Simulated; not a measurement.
# HfSiW: a trial structure relaxed, part 3 of 3

Aim: relax HfSiW from this start, KLiSe type (P4/nmm, No. 129), and see where it ends.

DFT PBE, scalar-relativistic, plane waves, PAW. Earlier steps stand in the parts before.

### Step 5. Full relaxation (candidate A)

input.yaml

```yaml
crystal:
  lattice:
    - [3.4989194522, 0.0, 0.0]
    - [0.0, 3.4989194522, 0.0]
    - [0.0, 0.0, 8.6364232181]
  atoms:
    - { symbol: Hf, position: [0.5, 0.0, 0.6130287531] }
    - { symbol: Hf, position: [0.0, 0.5, 0.3869712469] }
    - { symbol: Si, position: [0.0, 0.0, 0.0] }
    - { symbol: Si, position: [0.5, 0.5, 0.0] }
    - { symbol: W, position: [0.5, 0.0, 0.2187244728] }
    - { symbol: W, position: [0.0, 0.5, 0.7812755272] }
basis:
  ecutwfc: 420
kpoints:
  mp_grid: { grid: [10, 10, 6] }
hamiltonian:
  xc: pbe
scf:
  occupations: { method: gaussian, width: 0.1 }
output:
  forces: true
  stress: true
  eigenvalues: true
relax:
  adjacent_minimum: "off"
  f_tol: 0.01
  max_steps: 80
  cell: { stress_tol: 0.05 }
```

Run with:

```
$ dft run input.yaml --threads 1 --pin off --max-ram 2560MiB --backend cpu --events-out ev --progress --plain --runs-dir out
```

The log of the run:

```text
Warning: RAYON_NUM_THREADS=1 ignored (pool sized by the plan → 1); use --threads N
Engine: dft, aarch64-unknown-linux-gnu
Pseudopotentials: kind: paw
Pseudopotential: Hf, paw, valence charge 26, recommended cutoff 420 eV (normal), Hf.paw
Pseudopotential: Si, paw, valence charge 4, recommended cutoff 420 eV (normal), Si.paw
Pseudopotential: W, paw, valence charge 14, recommended cutoff 420 eV (normal), W.paw
Functional definition: PBE
  parameter kappa = 0.804
  parameter beta = 0.06672455060314922
  exchange = pbe_x(kappa = kappa, mu = beta*pi^2/3)
  correlation = pbe_c(beta = beta)
Crystal: 6 atoms, lattice volume = 105.731 Å³
Basis set: ecut = 420 eV, 2089 PW (Γ), exchange–correlation on 48×48×120 points (8 copies of the dense FFT grid, shifted against one another)
Bands: 53, of which v1, the nominal top of the filled ones, is band 44 counted from 1 (43 counted from 0)
Symmetry: 16 space group operations
Space group: P4/nmm (ITA 129), of the structure as read, at distance tolerance 4.7e-5 Å
k-points: 84 of 600
Non-local potential: Hf, projectors of the file, l = 0: 3, l = 1: 2, l = 2: 2, l = 3: 3
Non-local potential: Si, projectors of the file, l = 0: 2, l = 1: 2, l = 2: 2
Non-local potential: W, projectors of the file, l = 0: 3, l = 1: 2, l = 2: 2, l = 3: 1
PAW form: soft (Blöchl's): semilocal exchange-correlation on the pseudo side does not see the compensation charge
PAW one-centre angular grid: Hf, 590 points (default); XC on 64 Gauss nodes
PAW one-centre angular grid: Si, 110 points (default); XC on 64 Gauss nodes
PAW one-centre angular grid: W, 590 points (default); XC on 64 Gauss nodes
Initial density: superposition of atomic densities (neutral atoms: chi_scale 0, normalization atom), corrected by the library's trained network
Initial wavefunctions: pseudopotential atomic-orbital guess
Functional: x = pbe(κ = 0.804, μ = 0.2195149727645171), c = pbe(β = 0.06672455060314922)
SCF iter   1: F=—  HF=-53483.710532 eV  |F-HF|=—  |Δ(HF+E_count)|=         —  Δρ=5.28e-3  dr2=1.03e-1  ethr=1.77e-3  ⟨swp⟩=6.0  Hψ=17965  notcnv=0  defer=5
preconditioner: auto → Kerker (q_TF=auto, 2.646 Å⁻¹)  [metal: Δε(μ)=0.024 eV  Ē_g=9.768 eV  σ=0.100 eV  W_gap=0.13  n_scr=38 (ndim 8)  ℏωp=27.0 eV  f_vac=0.000  D(μ)=4.92/eV (n_scr^D=46)]
SCF iter   2: F=—  HF=-53483.705075 eV  |F-HF|=—  |Δ(HF+E_count)|=   5.46e-3  Δρ=2.97e-3  dr2=3.13e-2  ethr=1.17e-4  ⟨swp⟩=1.0  Hψ=5124  notcnv=0  defer=5
SCF iter   3: F=—  HF=-53483.702288 eV  |F-HF|=—  |Δ(HF+E_count)|=   2.79e-3  Δρ=5.57e-4  dr2=2.12e-3  ethr=3.56e-5  ⟨swp⟩=1.9  Hψ=4634  notcnv=0  defer=5
SCF iter   4: F=—  HF=-53483.702101 eV  |F-HF|=—  |Δ(HF+E_count)|=   1.86e-4  Δρ=2.24e-4  dr2=7.00e-5  ethr=2.41e-6  ⟨swp⟩=2.1  Hψ=6368  notcnv=0  defer=5
SCF iter   5: F=—  HF=-53483.702064 eV  |F-HF|=—  |Δ(HF+E_count)|=   3.70e-5  Δρ=1.21e-4  dr2=1.45e-5  ethr=7.95e-8  ⟨swp⟩=2.0  Hψ=7793  notcnv=0  defer=5
SCF iter   6: F=—  HF=-53483.702038 eV  |F-HF|=—  |Δ(HF+E_count)|=   2.59e-5  Δρ=5.43e-5  dr2=3.38e-6  ethr=1.65e-8  ⟨swp⟩=2.0  Hψ=5948  notcnv=0  defer=5
SCF iter   7: F=—  HF=-53483.702037 eV  |F-HF|=—  |Δ(HF+E_count)|=   1.33e-6  Δρ=1.38e-5  dr2=3.37e-7  ethr=3.84e-9  ⟨swp⟩=2.5  Hψ=7426  notcnv=0  defer=5
SCF iter   8: F=-53483.702037 eV  HF=-53483.702037 eV  |F-HF|=1.29e-8  |Δ(HF+E_count)|=   8.93e-8  Δρ=2.18e-6  dr2=1.01e-8  ethr=1.14e-10  ⟨swp⟩=9.1  Hψ=17893  notcnv=0
SCF 1 converged in 8 iterations: F = -53483.702037 eV  dr2 = 1.01e-8
relax step   1: F+E_penalty+E_count = -53483.70203702 eV  Δ(F+E_penalty+E_count) = +0.000e0 eV  max|allowed force component| = 1.155e-1 eV/Å  Δτ_max = 0.0000 Å  P = +0.040 GPa  Ω = 105.731 Å³  (8 SCF iters, dr2 threshold 1.00e-7 eV, accepted)
Crystal: 6 atoms, lattice volume = 105.428 Å³
Basis set: ecut = 420 eV, 2073 PW (Γ), exchange–correlation on 48×48×120 points (8 copies of the dense FFT grid, shifted against one another)
Initial density: handed on by an earlier stage of this run
Initial wavefunctions: those handed on with the density
iter 1 solved again at ethr=8.41e-4 eV; its pass at ethr=3.10e-3 eV (dr2=7.40e-1 eV) is discarded
SCF iter   1: F=—  HF=-53483.754044 eV  |F-HF|=—  |Δ(HF+E_count)|=         —  Δρ=1.02e-2  dr2=7.42e-1  ethr=8.41e-4  ⟨swp⟩=1.1  Hψ=15418  notcnv=0
preconditioner: auto → Kerker (q_TF=auto, 2.647 Å⁻¹)  [metal: Δε(μ)=0.013 eV  Ē_g=9.781 eV  σ=0.100 eV  W_gap=0.07  n_scr=38 (ndim 8)  ℏωp=27.1 eV  f_vac=0.000  D(μ)=5.69/eV (n_scr^D=56)]
SCF iter   2: F=—  HF=-53483.713315 eV  |F-HF|=—  |Δ(HF+E_count)|=   4.07e-2  Δρ=4.79e-3  dr2=1.96e-1  ethr=8.41e-4  ⟨swp⟩=2.0  Hψ=4858  notcnv=0
SCF iter   3: F=—  HF=-53483.699566 eV  |F-HF|=—  |Δ(HF+E_count)|=   1.37e-2  Δρ=9.09e-4  dr2=2.27e-3  ethr=2.22e-4  ⟨swp⟩=2.0  Hψ=5158  notcnv=0  defer=2
SCF iter   4: F=—  HF=-53483.699546 eV  |F-HF|=—  |Δ(HF+E_count)|=   2.05e-5  Δρ=5.65e-4  dr2=3.38e-4  ethr=2.58e-6  ⟨swp⟩=2.0  Hψ=7991  notcnv=0  defer=2
SCF iter   5: F=—  HF=-53483.699159 eV  |F-HF|=—  |Δ(HF+E_count)|=   3.87e-4  Δρ=1.49e-4  dr2=4.94e-5  ethr=3.84e-7  ⟨swp⟩=2.0  Hψ=7968  notcnv=0  defer=2
SCF iter   6: F=—  HF=-53483.699108 eV  |F-HF|=—  |Δ(HF+E_count)|=   5.13e-5  Δρ=4.54e-5  dr2=5.30e-6  ethr=5.62e-8  ⟨swp⟩=3.0  Hψ=8234  notcnv=0  defer=2
SCF iter   7: F=-53483.699107 eV  HF=-53483.699107 eV  |F-HF|=1.65e-7  |Δ(HF+E_count)|=   2.39e-7  Δρ=1.19e-5  dr2=2.05e-7  ethr=6.82e-10  ⟨swp⟩=6.7  Hψ=19015  notcnv=0
SCF 2 converged in 7 iterations: F = -53483.699107 eV  dr2 = 2.05e-7
relax step   2: F+E_penalty+E_count = -53483.69910724 eV  Δ(F+E_penalty+E_count) = +2.930e-3 eV  max|allowed force component| = 2.046e-1 eV/Å  Δτ_max = 0.0381 Å  P = -0.056 GPa  Ω = 105.428 Å³  energy of the carried Pulay correction = +8.479e-5 eV  (7 SCF iters, dr2 threshold 6.00e-7 eV, rejected (line search))
Crystal: 6 atoms, lattice volume = 105.627 Å³
iter 1 solved again at ethr=3.24e-4 eV; its pass at ethr=3.10e-3 eV (dr2=2.85e-1 eV) is discarded
SCF iter   1: F=—  HF=-53483.725103 eV  |F-HF|=—  |Δ(HF+E_count)|=         —  Δρ=6.24e-3  dr2=2.81e-1  ethr=3.24e-4  ⟨swp⟩=1.0  Hψ=15300  notcnv=0
preconditioner: auto → Kerker (q_TF=auto, 2.647 Å⁻¹)  [metal: Δε(μ)=0.001 eV  Ē_g=9.729 eV  σ=0.100 eV  W_gap=0.01  n_scr=38 (ndim 8)  ℏωp=27.0 eV  f_vac=0.000  D(μ)=4.48/eV (n_scr^D=38)]
SCF iter   2: F=—  HF=-53483.709394 eV  |F-HF|=—  |Δ(HF+E_count)|=   1.57e-2  Δρ=2.93e-3  dr2=7.36e-2  ethr=3.19e-4  ⟨swp⟩=1.0  Hψ=4452  notcnv=0
SCF iter   3: F=—  HF=-53483.704045 eV  |F-HF|=—  |Δ(HF+E_count)|=   5.35e-3  Δρ=5.47e-4  dr2=9.44e-4  ethr=8.37e-5  ⟨swp⟩=1.2  Hψ=4474  notcnv=0
SCF iter   4: F=—  HF=-53483.704047 eV  |F-HF|=—  |Δ(HF+E_count)|=   1.94e-6  Δρ=3.46e-4  dr2=1.23e-4  ethr=1.07e-6  ⟨swp⟩=2.0  Hψ=7977  notcnv=0
SCF iter   5: F=—  HF=-53483.703894 eV  |F-HF|=—  |Δ(HF+E_count)|=   1.53e-4  Δρ=8.98e-5  dr2=1.45e-5  ethr=1.40e-7  ⟨swp⟩=2.0  Hψ=7975  notcnv=0
SCF iter   6: F=—  HF=-53483.703870 eV  |F-HF|=—  |Δ(HF+E_count)|=   2.40e-5  Δρ=2.35e-5  dr2=8.58e-7  ethr=1.65e-8  ⟨swp⟩=2.1  Hψ=6674  notcnv=0
SCF iter   7: F=—  HF=-53483.703867 eV  |F-HF|=—  |Δ(HF+E_count)|=   2.79e-6  Δρ=6.79e-6  dr2=6.53e-8  ethr=9.75e-10  ⟨swp⟩=2.0  Hψ=7869  notcnv=0
SCF iter   8: F=—  HF=-53483.703867 eV  |F-HF|=—  |Δ(HF+E_count)|=   1.70e-8  Δρ=1.62e-6  dr2=3.74e-9  ethr=7.42e-11  ⟨swp⟩=2.0  Hψ=6680  notcnv=0
SCF iter   9: F=—  HF=-53483.703867 eV  |F-HF|=—  |Δ(HF+E_count)|=   1.25e-9  Δρ=6.54e-7  dr2=5.37e-10  ethr=4.25e-12  ⟨swp⟩=2.0  Hψ=7749  notcnv=0
SCF iter  10: F=—  HF=-53483.703867 eV  |F-HF|=—  |Δ(HF+E_count)|=  2.18e-10  Δρ=1.58e-7  dr2=2.61e-11  ethr=1.00e-12  ⟨swp⟩=3.6  Hψ=18756  notcnv=0
SCF iter  11: F=-53483.703867 eV  HF=-53483.703867 eV  |F-HF|=2.18e-11  |Δ(HF+E_count)|=  2.18e-11  Δρ=4.12e-8  dr2=3.39e-12  ethr=1.00e-12  ⟨swp⟩=3.8  Hψ=12655  notcnv=0
the search or the solves at the SCF's close seem to have found levels that the self-consistency loop had missed (the run counts 2). By its estimate they hold under 1e-12 electrons; where the run keeps them, the occupations were computed again with them
SCF 3 converged in 11 iterations: F = -53483.703867 eV  dr2 = 3.39e-12
relax step   3: F+E_penalty+E_count = -53483.70386700 eV  Δ(F+E_penalty+E_count) = -1.830e-3 eV  max|allowed force component| = 2.530e-3 eV/Å  Δτ_max = 0.0139 Å  P = -0.023 GPa  Ω = 105.627 Å³  energy of the carried Pulay correction = +2.899e-5 eV  (11 SCF iters, accepted)
Initial wavefunctions: pseudopotential atomic-orbital guess (no wavefunctions were taken with the density)
iter 1 solved again at ethr=1.43e-6 eV; its pass at ethr=3.10e-3 eV (dr2=1.26e-3 eV) is discarded
SCF iter   1: F=—  HF=-53483.703856 eV  |F-HF|=—  |Δ(HF+E_count)|=         —  Δρ=3.45e-6  dr2=8.86e-9  ethr=1.43e-6  ⟨swp⟩=2.1  Hψ=26781  notcnv=0
eigensolver tolerance schedule: the retry pair's looser diagonalisation over-reported the residual by 142551.23 of it (diagonalisation noise at an unbounded share of the residual, at the tolerance the schedule requests for it); recorded, not acted on — ethr = c·dr2/N_el stays at c = 1.0e-1
preconditioner: auto → Kerker (q_TF=auto, 2.647 Å⁻¹)  [metal: Δε(μ)=0.026 eV  Ē_g=9.754 eV  σ=0.100 eV  W_gap=0.15  n_scr=38 (ndim 8)  ℏωp=27.0 eV  f_vac=0.000  D(μ)=5.00/eV (n_scr^D=48)]
SCF iter   2: F=—  HF=-53483.703829 eV  |F-HF|=—  |Δ(HF+E_count)|=   2.75e-5  Δρ=1.83e-6  dr2=2.05e-9  ethr=1.01e-11  ⟨swp⟩=4.0  Hψ=11657  notcnv=0
SCF iter   3: F=—  HF=-53483.703829 eV  |F-HF|=—  |Δ(HF+E_count)|=  5.82e-11  Δρ=1.19e-6  dr2=8.30e-10  ethr=2.32e-12  ⟨swp⟩=2.0  Hψ=5660  notcnv=0
SCF iter   4: F=—  HF=-53483.703829 eV  |F-HF|=—  |Δ(HF+E_count)|=  1.60e-10  Δρ=2.78e-7  dr2=1.26e-10  ethr=1.00e-12  ⟨swp⟩=2.0  Hψ=6576  notcnv=0
iter 5 did not close the SCF: its close was put off for the readings that it lacked (scf_convergence_deferred on its scf_iter line)
SCF iter   5: F=-53483.703829 eV  HF=-53483.703829 eV  |F-HF|=0.00e0  |Δ(HF+E_count)|=  5.09e-11  Δρ=6.32e-8  dr2=1.17e-11  ethr=1.00e-12  ⟨swp⟩=2.3  Hψ=5672  notcnv=0
SCF iter   6: F=-53483.703829 eV  HF=-53483.703829 eV  |F-HF|=0.00e0  |Δ(HF+E_count)|=  7.28e-12  Δρ=2.51e-8  dr2=1.25e-12  ethr=1.00e-12  ⟨swp⟩=2.3  Hψ=13142  notcnv=0
SCF 4 converged in 6 iterations: F = -53483.703829 eV  dr2 = 1.25e-12
relax step   4: F+E_penalty+E_count = -53483.70382876 eV  Δ(F+E_penalty+E_count) = +3.823e-5 eV  max|allowed force component| = 2.541e-3 eV/Å  Δτ_max = 0.0000 Å  P = -0.023 GPa  Ω = 105.627 Å³  stress off target by 3.81e-2 GPa  SCF on the basis re-selected at this cell (its energy is not comparable with the rows above)  (6 SCF iters)
basis re-selected at this cell: Δ(F+E_penalty+E_count) = +3.823e-5 eV, ΔP = -0.000 GPa vs the last step (what re-selecting the basis moved, of the pressure what is left beyond the Pulay correction that the steps carried, after the strain that the cell walked since its last selection, with what the two solves' SCF thresholds leave and, on support functions, any second-order correction that the steps lacked; it is no measure of the basis error at this ecutwfc). This SCF's stress stands 3.81e-2 GPa from its target on what of the cell is left free (relax.cell.stress_tol is 5.00e-2 GPa) and its largest allowed force component is 2.54e-3 eV/Å (relax.f_tol is 1.00e-2 eV/Å): within both
SCF converged after 6 iterations
Free energy (F): -53483.703829 eV
Harris-Foulkes:  -53483.703829 eV  (|F-HF|=0.00e0)
Internal energy: -53483.678816 eV  (E = F + TS)
E sigma→0 (E₀):  -53483.691322 eV
Entropy (-TS):   -0.025013 eV (-4.169 meV/atom)
Fermi energy:    17.392693 eV
--- Per-component energies (eV) ---
  E_band       = -216.769533
  E_kinetic    = 1835.200437
  E_local      = -16090.207557  (includes V_loc(G=0)·N_el)
  E_nonlocal   = -2434.733792
  E_hartree    = 7496.125906
  E_xc         = -1246.599372
  E_vxc        = -1106.502615  (∫ρ·V_xc dr)
  E_paw        = -32007.172999  (= ΣΔE_a)
  E_vpaw       = 2587.222241  (= ΣTr[D̂ρ^β])
  E_aug_tail   = -0.000121  (compensation charges beyond the density's cutoff)
  E_ewald      = -11036.291319
  E_smearing   = -0.025013  (= −TS)
  E_closure    = -0.000000  (closes the sum)
  Σ components = -53483.703829   (vs F -53483.703829, Δ=0.00e0)
--- Forces (eV/Å), atoms counted from 1 ---
  atom   1  Hf     0.00000000     0.00000000    -0.00254097
  atom   2  Hf    -0.00000000    -0.00000000     0.00254097
  atom   3  Si    -0.00000000    -0.00000000    -0.00000000
  atom   4  Si     0.00000000     0.00000000     0.00000000
  atom   5  W      0.00000000     0.00000000    -0.00092779
  atom   6  W     -0.00000000    -0.00000000     0.00092779
  max |Σ_I F_I| component: 5.51e-17 eV/Å
--- Stress (GPa, compression-positive) ---
       -0.038135       0.000000      -0.000000
        0.000000      -0.038135       0.000000
       -0.000000       0.000000       0.007282
  P = ⅓ Tr σ = -0.0230 GPa (-0.230 kbar)
--- Band table (eV; the first three rows and the last of 84) ---
  k-point 0: bands = ["-55.6967", "-55.6966", "-43.9041", "-43.8572", "-19.9794", "-19.9794", "-19.9783", "-19.9783", "-19.9624", "-19.9551", "-12.7640", "-12.5818", "-12.5818", "-12.4744", "-12.3606", "-12.3606", "5.1903", "6.1219", "6.1287", "6.1332", "6.1376", "6.1376", "6.1432", "6.1511", "6.1511", "6.1592", "6.1749", "6.1749", "6.1763", "6.1763", "6.1784", "10.9057", "11.4388", "13.5337", "14.2700", "14.2700", "14.4857", "14.5725", "15.1333", "16.6345", "16.6806", "17.3314", "17.3314", "17.8288", "18.2441", "19.0141", "19.0141", "19.9157", "20.4102", "20.4804", "20.4804", "21.0829", "21.0829"]
  k-point 1: bands = ["-55.6967", "-55.6966", "-43.9041", "-43.8572", "-19.9794", "-19.9794", "-19.9783", "-19.9783", "-19.9629", "-19.9545", "-12.7640", "-12.5818", "-12.5818", "-12.4744", "-12.3606", "-12.3606", "5.1970", "6.1219", "6.1287", "6.1332", "6.1376", "6.1376", "6.1432", "6.1511", "6.1511", "6.1591", "6.1750", "6.1750", "6.1763", "6.1763", "6.1784", "10.5681", "11.9177", "13.5696", "14.2688", "14.2688", "14.3954", "14.5257", "15.0040", "16.5661", "16.8473", "17.3615", "17.3615", "17.8487", "18.2158", "19.0286", "19.0286", "19.5186", "20.0478", "20.0478", "20.5083", "21.5872", "21.6333"]
  k-point 2: bands = ["-55.6967", "-55.6966", "-43.9041", "-43.8572", "-19.9792", "-19.9792", "-19.9784", "-19.9784", "-19.9638", "-19.9536", "-12.7640", "-12.5818", "-12.5818", "-12.4745", "-12.3606", "-12.3606", "5.2106", "6.1219", "6.1287", "6.1330", "6.1376", "6.1376", "6.1432", "6.1511", "6.1511", "6.1591", "6.1750", "6.1750", "6.1763", "6.1763", "6.1784", "10.2362", "12.6655", "13.6658", "14.1493", "14.2041", "14.2663", "14.2663", "14.9178", "16.4130", "17.2530", "17.4268", "17.4268", "17.9007", "18.1473", "18.8577", "19.0865", "19.0865", "19.5661", "19.5661", "20.7096", "21.7281", "21.7901"]
  k-point 83: bands = ["-55.6924", "-55.6924", "-43.8701", "-43.8701", "-20.0570", "-20.0570", "-20.0552", "-20.0552", "-19.9412", "-19.9412", "-12.7753", "-12.7753", "-12.5913", "-12.5913", "-12.4546", "-12.4546", "6.1334", "6.1334", "6.1380", "6.1380", "6.1440", "6.1440", "6.1596", "6.1596", "6.1621", "6.1621", "6.1694", "6.1694", "6.1773", "6.1773", "10.0254", "10.0254", "11.0478", "11.0478", "14.2242", "14.2242", "14.9890", "14.9890", "16.6147", "16.6147", "16.7515", "16.7515", "16.8285", "16.8285", "17.8835", "17.8835", "19.8950", "19.8950", "20.0024", "20.0024", "21.7734", "21.7734", "22.1922"]
--- Relaxed structure (3 steps of the walk, 2 accepted, 1 SCFs on fresh bases) ---
  F+E_penalty+E_count = -53483.70382876 eV   max|allowed force component| = 2.541e-3 eV/Å   (the final SCF, on the basis selected at the relaxed cell)
  cell:  # Å, volume = 105.6271 Å³
    - [3.4961453751304727, 9.741785852352128e-36, -2.850168203659594e-34]
    - [9.741785852352128e-36, 3.4961453751304727, 1.0688130763723478e-34]
    - [-7.035103032765975e-34, 2.6381636372872407e-34, 8.641644837485815]
  atoms:
    - { symbol: Hf, position: [0.5, -1.146740902618924e-36, 0.611420908512715] }
    - { symbol: Hf, position: [5.318010935895263e-35, 0.5, 0.3885790914872849] }
    - { symbol: Si, position: [-6.808774109299866e-35, 2.2934818052378498e-36, 2.6760105137287667e-34] }
    - { symbol: Si, position: [0.5, 0.5, -2.6760105137287667e-34] }
    - { symbol: W, position: [0.5, -1.146740902618924e-36, 0.21904543918652516] }
    - { symbol: W, position: [1.1897436864671326e-35, 0.5, 0.7809545608134749] }
```

Wall time 1.9 min (1 thread of Arm Neoverse V2, shared host); peak memory 0.62 GiB.

The steps of the relaxation:

| step | E - E(step 1) (eV/cell) | largest force component (eV/Å) | pressure (GPa) | volume (Å³) |
| --- | --- | --- | --- | --- |
| 1 | 0.0000 | 0.1155 | 0.04 | 105.73 |
| 2 | 0.0029 | 0.2046 | -0.06 | 105.43 |
| 3 | -0.0018 | 0.0025 | -0.02 | 105.63 |
| 4 | -0.0018 | 0.0025 | -0.02 | 105.63 |

Step 1 is the start. Step 4 repeats the geometry before it on a plane-wave basis chosen anew for that cell, so its energy need not be comparable with the rows above. Step 2 was tried and not accepted.

|  | before | after | change |
| --- | --- | --- | --- |
| a (Å) | 3.499 | 3.496 | -0.1 % |
| b (Å) | 3.499 | 3.496 | -0.1 % |
| c (Å) | 8.636 | 8.642 | +0.1 % |
| volume (Å³/atom) | 17.62 | 17.60 | -0.1 % |
| shortest distance (Å) | 2.474 | 2.472 | -0.1 % |
| space group (0.01 Å) | P4/nmm | P4/nmm | same |

The run keeps the 16 symmetry operations of the start, so it could not have lowered the symmetry.

### Step 6. Changing settings: xc revpbe, ecutwfc left out

input.yaml

```yaml
crystal:
  lattice:
    - [3.4961453751, 0.0, 0.0]
    - [0.0, 3.4961453751, 0.0]
    - [0.0, 0.0, 8.6416448375]
  atoms:
    - { symbol: Hf, position: [0.5, 0.0, 0.6114209085] }
    - { symbol: Hf, position: [0.0, 0.5, 0.3885790915] }
    - { symbol: Si, position: [0.0, 0.0, 0.0] }
    - { symbol: Si, position: [0.5, 0.5, 0.0] }
    - { symbol: W, position: [0.5, 0.0, 0.2190454392] }
    - { symbol: W, position: [0.0, 0.5, 0.7809545608] }
kpoints:
  mp_grid: { grid: [10, 10, 6] }
hamiltonian:
  xc: revpbe
scf:
  occupations: { method: gaussian, width: 0.1 }
output:
  forces: true
  eigenvalues: true
  stress: true
```

Run with:

```
$ dft run input.yaml --threads 1 --pin off --max-ram 2560MiB --backend cpu --events-out ev --progress --plain --runs-dir out
```

The log of the run, shortened:

```text
Warning: RAYON_NUM_THREADS=1 ignored (pool sized by the plan → 1); use --threads N
[...]
[... 4 set-up lines as earlier in the session ...]
Functional definition: revPBE
[...]
Crystal: 6 atoms, lattice volume = 105.627 Å³
[...]
  atom   3  Si     0.00000000     0.00000000     0.00000000
  atom   4  Si     0.00000000     0.00000000    -0.00000000
  atom   5  W      0.00000000     0.00000000     0.00185710
  atom   6  W      0.00000000     0.00000000    -0.00185710
[...]
--- Stress (GPa, compression-positive) ---
        2.084593       0.000000       0.000000
        0.000000       2.084593       0.000000
        0.000000       0.000000       2.071210
  P = ⅓ Tr σ = 2.0801 GPa (20.801 kbar)
--- Band table (eV; the first three rows and the last of 84) ---
[...]
```

Wall time 23 s (1 thread of Arm Neoverse V2, shared host); peak memory 0.59 GiB.

```
    run     ending   energy change  pressure (GPa)  gap (eV)  force (eV/Å)  cycles     time
 step 5  converged               -             0.0      0.00          0.00       -  1.9 min
variant  converged  not comparable             2.1      0.00          0.01       8     23 s
```

After a change of functional the difference of the totals has no physical meaning; the pressure goes from 0.0 to 2.1 GPa. At this fixed cell a higher pressure means that this functional prefers a larger volume than the reference.

### Step 7. Ranking

This closing draws on all 3 parts.

Formation energies count from the elements, computed with the same settings in runs not shown here.

Rows marked E are candidates relaxed earlier by the same steps.

```
candidate                         start  space group at the end  atoms  volume (Å³/atom)  energy above the lowest (meV/atom)  gap on the mesh (eV)  formation energy (eV/atom)
       E1   LaSF type (P4/nmm, No. 129)                  P4/nmm      6             17.02                                 0.0                  0.00                      -0.493
        A  KLiSe type (P4/nmm, No. 129)                  P4/nmm      6             17.60                               542.7                  0.00                      +0.050
```

In words: E1 (P4/nmm) is lowest, 543 meV/atom under A. The ranking holds among these candidates alone. With -0.49 eV/atom the lowest lies under the elements, which doesn't yet make it stable against other compounds of them. The runs treat Hf, W without spin-orbit coupling.
